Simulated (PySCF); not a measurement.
**One shape, several levels: C2H7GeSi− (SMILES C=[CH][GeH2][SiH2-])**

We compute a comparison of 4 runs (HF/def2-SVP, PBE0/3-21G, BP86/def2-SVP, r2SCAN/def2-SVP) of C2H7GeSi−. 

The calculation is run with PySCF 2.14.0.

**1. The molecule**

The species is C2H7GeSi− (11 atoms), meant as a singlet with charge -1. As SMILES, `C=[CH][GeH2][SiH2-]`. The shape comes from GFN2-xTB, which is rough for such elements, and wasn't checked as a minimum. This is one conformer, not always the lowest.

Bond lengths: C1–C2 1.324 Å, C2–Ge3 2.003 Å, Ge3–Si4 2.336 Å, C1–H5 1.082 Å, C1–H6 1.089 Å, C2–H7 1.091 Å, Ge3–H8 1.578 Å, Ge3–H9 1.585 Å, Si4–H10 1.506 Å, Si4–H11 1.504 Å. Some angles: C1–C2–Ge3 126.0°, C2–Ge3–Si4 144.2°, C1–C2–H7 117.2°, Ge3–C2–H7 115.9°, C2–C1–H5 120.8°, C2–C1–H6 124.1°, C2–Ge3–H8 98.2°, C2–Ge3–H9 97.0°, Si4–Ge3–H8 106.0°, Si4–Ge3–H9 107.0°.

**2. Energy and forces at HF/def2-SVP (run 1)**

job.py reads:

```python
import pyscf.grad
from pyscf import gto, scf

mol = gto.M(
    atom=[
    ('C', (-1.517870, 1.590240, 0.256480)),
    ('C', (-0.319850, 1.157900, 0.616500)),
    ('Ge', (0.385040, -0.699510, 0.363110)),
    ('Si', (1.520220, -2.110610, -1.111640)),
    ('H', (-2.283560, 0.896440, -0.064680)),
    ('H', (-1.821110, 2.636110, 0.277080)),
    ('H', (0.414250, 1.909230, 0.911080)),
    ('H', (-0.901410, -1.491850, 0.819550)),
    ('H', (1.100150, -0.827690, 1.771290)),
    ('H', (2.683490, -1.224560, -1.470190)),
    ('H', (0.740660, -1.835700, -2.368570)),
],
    max_memory=1860,
    basis='def2-svp',
    spin=0,
    verbose=4,
    charge=-1,
)

mf = scf.RHF(mol)
mf.conv_tol = 1e-10
mf.kernel()
if not mf.converged:
    mf = mf.newton().run(mf.mo_coeff, mf.mo_occ)

energy = mf.e_tot
print('Final energy', energy)
grad = mf.Gradients().kernel()
mf.analyze()
```

Started as:

```
$ OMP_NUM_THREADS=1 python job.py
```

Standard output:

```text
PySCF version 2.14.0

[... 93 lines left out ...]
MO #3   energy= -51.9296605879975  occ= 2
[... 10 lines left out ...]
MO #14  energy= -4.0011874714227   occ= 2
[... 10 lines left out ...]
MO #25  energy= -0.487800819713669 occ= 2
[... 10 lines left out ...]
MO #36  energy= 0.3323058708473    occ= 0
[... 10 lines left out ...]
MO #47  energy= 0.628909084236895  occ= 0
[... 10 lines left out ...]
MO #58  energy= 0.857153268656462  occ= 0
[... 10 lines left out ...]
MO #69  energy= 1.10727619746879   occ= 0
[... 10 lines left out ...]
MO #80  energy= 1.89262352735349   occ= 0
[... 10 lines left out ...]
MO #91  energy= 2.19514276009614   occ= 0
[... 10 lines left out ...]
MO #102 energy= 2.78005908525786   occ= 0
[... 10 lines left out ...]
MO #113 energy= 3.72743142556409   occ= 0
[... 92 lines left out ...]
pop of  6 H 2px           0.00089
pop of  6 H 2py           0.00087
pop of  6 H 2pz           0.00028
pop of  7 H 1s            1.17209
pop of  7 H 2s            0.00180
pop of  7 H 2px           0.00134
pop of  7 H 2py           0.00071
pop of  7 H 2pz           0.00029
pop of  8 H 1s            1.17869
pop of  8 H 2s            0.00200
pop of  8 H 2px           0.00040
pop of  8 H 2py           0.00009
pop of  8 H 2pz           0.00181
pop of  9 H 1s            1.17980
pop of  9 H 2s            0.00226
pop of  9 H 2px           0.00155
pop of  9 H 2py           0.00119
pop of  9 H 2pz           0.00024
pop of  10 H 1s           1.17818
pop of  10 H 2s           0.00226
pop of  10 H 2px          0.00071
pop of  10 H 2py          0.00022
pop of  10 H 2pz          0.00207
 ** Mulliken atomic charges  **
charge of    0C =     -0.22596
charge of    1C =     -0.26911
charge of    2Ge =      0.32049
charge of    3Si =     -0.29178
charge of    4H =      0.07127
charge of    5H =      0.05737
charge of    6H =      0.06540
charge of    7H =     -0.17624
charge of    8H =     -0.18298
charge of    9H =     -0.18503
charge of   10H =     -0.18343

WARN: System has nonzero charge -1; the dipole moment is origin-dependent.
Location of origin: [0. 0. 0.]

Dipole moment(X, Y, Z, Debye): -4.32371,  7.38832,  1.72630
```

Wall time 38 s (1 thread of Intel Xeon at 2.50GHz (Skylake/Cascade Lake), shared host); peak memory 0.28 GiB.

**3. Energy and gradient at PBE0/3-21G (run 2)**

input.py reads:

```python
import pyscf.grad
from pyscf import gto, dft

system = gto.Mole()
system.atom = [
    ('C', (-1.517870, 1.590240, 0.256480)),
    ('C', (-0.319850, 1.157900, 0.616500)),
    ('Ge', (0.385040, -0.699510, 0.363110)),
    ('Si', (1.520220, -2.110610, -1.111640)),
    ('H', (-2.283560, 0.896440, -0.064680)),
    ('H', (-1.821110, 2.636110, 0.277080)),
    ('H', (0.414250, 1.909230, 0.911080)),
    ('H', (-0.901410, -1.491850, 0.819550)),
    ('H', (1.100150, -0.827690, 1.771290)),
    ('H', (2.683490, -1.224560, -1.470190)),
    ('H', (0.740660, -1.835700, -2.368570)),
]
system.charge = -1
system.spin = 0
system.max_memory = 1860
system.verbose = 4
system.basis = '3-21g'
system.build()

ks = dft.RKS(system)
ks.xc = 'pbe0'
ks.conv_tol = 1e-10
ks.grids.level = 5
ks.kernel()
if not ks.converged:
    ks = ks.newton().run(ks.mo_coeff, ks.mo_occ)

e_tot = ks.e_tot
print(f'total energy: {e_tot:.8f} hartree')
grad = ks.Gradients().kernel()
ks.analyze()
```

Started as:

```
$ OMP_NUM_THREADS=1 python input.py
```

Standard output:

```text
PySCF version 2.14.0

[... 95 lines left out ...]
One-electron Energy =                -4022.979993739716065
[... 8 lines left out ...]
MO #4   energy= -43.8507363411109  occ= 2
[... 6 lines left out ...]
MO #11  energy= -4.14843266033588  occ= 2
[... 6 lines left out ...]
MO #18  energy= -0.913732577703798 occ= 2
[... 6 lines left out ...]
MO #25  energy= -0.333203074266839 occ= 2
[... 6 lines left out ...]
MO #32  energy= -0.0925459358852694 occ= 2
[... 6 lines left out ...]
MO #39  energy= 0.291094526155731  occ= 0
[... 6 lines left out ...]
MO #46  energy= 0.505847700565426  occ= 0
[... 6 lines left out ...]
MO #53  energy= 0.860857751909451  occ= 0
[... 6 lines left out ...]
MO #60  energy= 1.24089637410794   occ= 0
[... 6 lines left out ...]
MO #67  energy= 1.8995501809889    occ= 0
[... 46 lines left out ...]
pop of  3 Si 2px          1.99956
pop of  3 Si 2py          1.99962
pop of  3 Si 2pz          1.99956
pop of  3 Si 3px          0.81382
pop of  3 Si 3py          1.25542
pop of  3 Si 3pz          0.89866
pop of  3 Si 4px          0.00519
pop of  3 Si 4py          0.01158
pop of  3 Si 4pz          0.00580
pop of  4 H 1s            0.90144
pop of  4 H 2s            0.00960
pop of  5 H 1s            0.91641
pop of  5 H 2s            0.00868
pop of  6 H 1s            0.90654
pop of  6 H 2s            0.00876
pop of  7 H 1s            1.11914
pop of  7 H 2s            0.00195
pop of  8 H 1s            1.12492
pop of  8 H 2s            0.00200
pop of  9 H 1s            1.11310
pop of  9 H 2s            0.00225
pop of  10 H 1s           1.11147
pop of  10 H 2s           0.00226
 ** Mulliken atomic charges  **
charge of    0C =     -0.25726
charge of    1C =     -0.29316
charge of    2Ge =      0.20880
charge of    3Si =     -0.42987
charge of    4H =      0.08897
charge of    5H =      0.07491
charge of    6H =      0.08471
charge of    7H =     -0.12109
charge of    8H =     -0.12692
charge of    9H =     -0.11535
charge of   10H =     -0.11373

WARN: System has nonzero charge -1; the dipole moment is origin-dependent.
Location of origin: [0. 0. 0.]

Dipole moment(X, Y, Z, Debye): -4.26946,  7.51282,  1.54925
```

Run time: 49 s. Hardware: 1 thread of Intel Xeon at 2.50GHz (Skylake/Cascade Lake), shared host; peak memory 0.67 GiB.

**4. Energy and gradient at BP86/def2-SVP (run 3)**

Changes to job.py since step 2:

```diff
@@ -1,3 +1,3 @@
-import pyscf.grad
-from pyscf import gto, scf
+# C=[CH][GeH2][SiH2-]
+from pyscf import gto, dft
 
@@ -18,2 +18,3 @@
     max_memory=1860,
+    charge=-1,
     basis='def2-svp',
@@ -21,7 +22,8 @@
     verbose=4,
-    charge=-1,
 )
 
-mf = scf.RHF(mol)
+mf = dft.RKS(mol)
+mf.xc = 'bp86'
 mf.conv_tol = 1e-10
+mf.grids.level = 5
 mf.kernel()
@@ -30,5 +32,5 @@
 
-energy = mf.e_tot
-print('Final energy', energy)
-grad = mf.Gradients().kernel()
+etot = mf.e_tot
+print(f'total energy: {etot:.8f} hartree')
+grad = mf.nuc_grad_method().kernel()
 mf.analyze()
```

Started as:

```
$ OMP_NUM_THREADS=1 python job.py
```

Standard output:

```text
PySCF version 2.14.0

[... 109 lines left out ...]
MO #3   energy= -48.9739990052257  occ= 2
[... 10 lines left out ...]
MO #14  energy= -3.25204402276238  occ= 2
[... 10 lines left out ...]
MO #25  energy= -0.266613938451358 occ= 2
[... 10 lines left out ...]
MO #36  energy= 0.177109374485047  occ= 0
[... 10 lines left out ...]
MO #47  energy= 0.441774939895877  occ= 0
[... 10 lines left out ...]
MO #58  energy= 0.619733965670322  occ= 0
[... 10 lines left out ...]
MO #69  energy= 0.837335518940376  occ= 0
[... 10 lines left out ...]
MO #80  energy= 1.56282475932625   occ= 0
[... 10 lines left out ...]
MO #91  energy= 1.84872051336681   occ= 0
[... 10 lines left out ...]
MO #102 energy= 2.38755316112285   occ= 0
[... 10 lines left out ...]
MO #113 energy= 3.27775444618236   occ= 0
[... 92 lines left out ...]
pop of  6 H 2px           0.00050
pop of  6 H 2py           0.00053
pop of  6 H 2pz           0.00031
pop of  7 H 1s            1.10596
pop of  7 H 2s            0.00252
pop of  7 H 2px           0.00079
pop of  7 H 2py           0.00044
pop of  7 H 2pz           0.00021
pop of  8 H 1s            1.11196
pop of  8 H 2s            0.00258
pop of  8 H 2px           0.00029
pop of  8 H 2py           0.00009
pop of  8 H 2pz           0.00101
pop of  9 H 1s            1.12249
pop of  9 H 2s            0.00257
pop of  9 H 2px           0.00094
pop of  9 H 2py           0.00095
pop of  9 H 2pz           0.00023
pop of  10 H 1s           1.12091
pop of  10 H 2s           0.00260
pop of  10 H 2px          0.00051
pop of  10 H 2py          0.00030
pop of  10 H 2pz          0.00132
 ** Mulliken atomic charges  **
charge of    0C =     -0.25626
charge of    1C =     -0.25418
charge of    2Ge =      0.11510
charge of    3Si =     -0.35418
charge of    4H =      0.08250
charge of    5H =      0.06753
charge of    6H =      0.07819
charge of    7H =     -0.10992
charge of    8H =     -0.11594
charge of    9H =     -0.12718
charge of   10H =     -0.12565

WARN: System has nonzero charge -1; the dipole moment is origin-dependent.
Location of origin: [0. 0. 0.]

Dipole moment(X, Y, Z, Debye): -3.95248,  6.67117,  1.60303
```

Wall time 96 s (1 thread of Intel Xeon at 2.50GHz (Skylake/Cascade Lake), shared host); peak memory 1.2 GiB.

**5. Energy and forces at r2SCAN/def2-SVP (run 4)**

Changes to job.py since step 4:

```diff
@@ -1,2 +1,2 @@
-# C=[CH][GeH2][SiH2-]
+import pyscf.grad
 from pyscf import gto, dft
@@ -17,13 +17,12 @@
 ],
+    verbose=3,
+    charge=-1,
+    spin=0,
+    basis='def2-svp',
     max_memory=1860,
-    charge=-1,
-    basis='def2-svp',
-    spin=0,
-    verbose=4,
 )
 
-mf = dft.RKS(mol)
-mf.xc = 'bp86'
+mf = dft.RKS(mol, xc='r2scan')
+mf.grids.level = 5
 mf.conv_tol = 1e-10
-mf.grids.level = 5
 mf.kernel()
@@ -33,4 +32,5 @@
 etot = mf.e_tot
-print(f'total energy: {etot:.8f} hartree')
-grad = mf.nuc_grad_method().kernel()
-mf.analyze()
+print('Final energy', etot)
+grad = mf.Gradients().kernel()
+dip = mf.dip_moment()
+pop, q = mf.mulliken_pop()
```

Started as:

```
$ OMP_NUM_THREADS=1 python job.py
```

Standard output:

```text
converged SCF energy = -2446.3923671624
Final energy -2446.3923671624043
--------------- RKS gradients ---------------
         x                y                z
0 C     0.0130595725    -0.0045021675     0.0003551947
1 C    -0.0216756317     0.0088178430     0.0109207283
2 Ge     0.0135793875     0.0015552541    -0.0319212768
[... 7 lines of this table left out ...]
10 H     0.0063073791    -0.0034102668     0.0093459441
----------------------------------------------

WARN: System has nonzero charge -1; the dipole moment is origin-dependent.
Location of origin: [0. 0. 0.]

Dipole moment(X, Y, Z, Debye): -4.03799,  6.84985,  1.62316
[... 86 lines left out ...]
pop of  5 H 2px           0.00607
pop of  5 H 2py           0.01405
pop of  5 H 2pz           0.00633
pop of  6 H 1s            0.75262
pop of  6 H 2s            0.21875
pop of  6 H 2px           0.01007
pop of  6 H 2py           0.01029
pop of  6 H 2pz           0.00628
pop of  7 H 1s            0.70956
pop of  7 H 2s            0.43613
pop of  7 H 2px           0.00514
pop of  7 H 2py           0.00273
pop of  7 H 2pz           0.00239
pop of  8 H 1s            0.70817
pop of  8 H 2s            0.44310
pop of  8 H 2px           0.00248
pop of  8 H 2py           0.00127
pop of  8 H 2pz           0.00632
pop of  9 H 1s            0.72634
pop of  9 H 2s            0.43108
pop of  9 H 2px           0.00477
pop of  9 H 2py           0.00490
pop of  9 H 2pz           0.00224
pop of  10 H 1s           0.72667
pop of  10 H 2s           0.42809
pop of  10 H 2px          0.00310
pop of  10 H 2py          0.00333
pop of  10 H 2pz          0.00551
 ** Mulliken atomic charges  **
charge of    0C =     -0.09937
charge of    1C =     -0.19024
charge of    2Ge =      0.16706
charge of    3Si =     -0.23136
charge of    4H =      0.01416
charge of    5H =     -0.00894
charge of    6H =      0.00199
charge of    7H =     -0.15594
charge of    8H =     -0.16134
charge of    9H =     -0.16933
charge of   10H =     -0.16670
```

It took 2.4 min on 1 thread of Intel Xeon at 2.50GHz (Skylake/Cascade Lake), shared host; peak memory 1.2 GiB.

**6. The series**

| run | level | integration grid | energy (Eh) | HOMO energy (eV) | LUMO energy (eV) | HOMO–LUMO gap (eV) | wall time |
| --- | --- | --- | --- | --- | --- | --- | --- |
| 1 | HF/def2-SVP | – | -2443.637020 | -2.50 | 7.31 | 9.81 | 38 s |
| 2 | PBE0/3-21G | 5 | -2434.376043 | -0.33 | 4.06 | 4.39 | 49 s |
| 3 | BP86/def2-SVP | 5 | -2446.773691 | 0.28 | 2.86 | 2.57 | 96 s |
| 4 | r2SCAN/def2-SVP | 5 | -2446.392367 | 0.20 | 3.05 | 2.85 | 2.4 min |

**7. Results**

```
                                                    quantity           value
                                         run 4: total energy  -2446.39237 Eh
                                          run 4: HOMO energy         0.20 eV
                                          run 4: LUMO energy         3.05 eV
run 4: HOMO–LUMO gap (to an unbound level, set by the basis)         2.85 eV
                             run 4: largest force on an atom      1.786 eV/Å
```

What this shows: The HOMO–LUMO gap runs from 2.57 eV (BP86/def2-SVP) to 9.81 eV (HF/def2-SVP). Exact exchange widens orbital gaps. The empty levels of an anion lie above zero and hang on the basis. Totals of different functionals can't be ranked against each other. In runs 3, 4 the HOMO lies above zero, so the outermost electron may be held by the basis alone. All runs together took 5.4 min, the longest 2.4 min.
